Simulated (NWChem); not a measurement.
System: C3H3Br; SMILES C=C=CBr

```xyz
7

C      0.4513     2.8510     0.0000
C     -0.1749     1.7032     0.0000
C     -0.8080     0.5619     0.0000
Br     0.0832    -1.1055     0.0000
H      0.7228     3.3497    -0.9371
H      0.7228     3.3497     0.9371
H     -1.8977     0.4787     0.0000
```
Atoms are numbered in this order, from 1.

Results from NWChem. Geometry optimised at PBE0/def2-SVP; all other runs use it. This build's default masses of Se (78.918 u) and Br (79.917 u) are each other's, which moves their modes by up to 0.6 %.

```json
[
 {"quantity": "dipole in solution (D) in water", "level": "PBE0/def2-SVP, SMD", "value": "2.14"},
 {"quantity": "vertical, lowest excitation, singlet (eV)", "level": "CAM-B3LYP/def2-SVPD, TDA", "value": "[?]"},
 {"quantity": "vertical ionisation energy, ΔSCF (eV)", "level": "CAM-B3LYP/def2-SVP", "value": "[?]"},
 {"quantity": "isotropic polarisability (bohr³), static", "level": "CAM-B3LYP/def2-SVPD", "value": "[?]"},
 {"quantity": "dipole (D)", "level": "PBE0/def2-SVP", "value": "1.57"},
 {"quantity": "highest harmonic frequency (cm⁻¹)", "level": "PBE0/def2-SVP", "value": "3240"}
]
```

Complete the blanks.


- vertical, lowest excitation, singlet (eV), value: 4.70
- vertical ionisation energy, ΔSCF (eV), value: 9.41
- isotropic polarisability (bohr³), static, value: 62.8
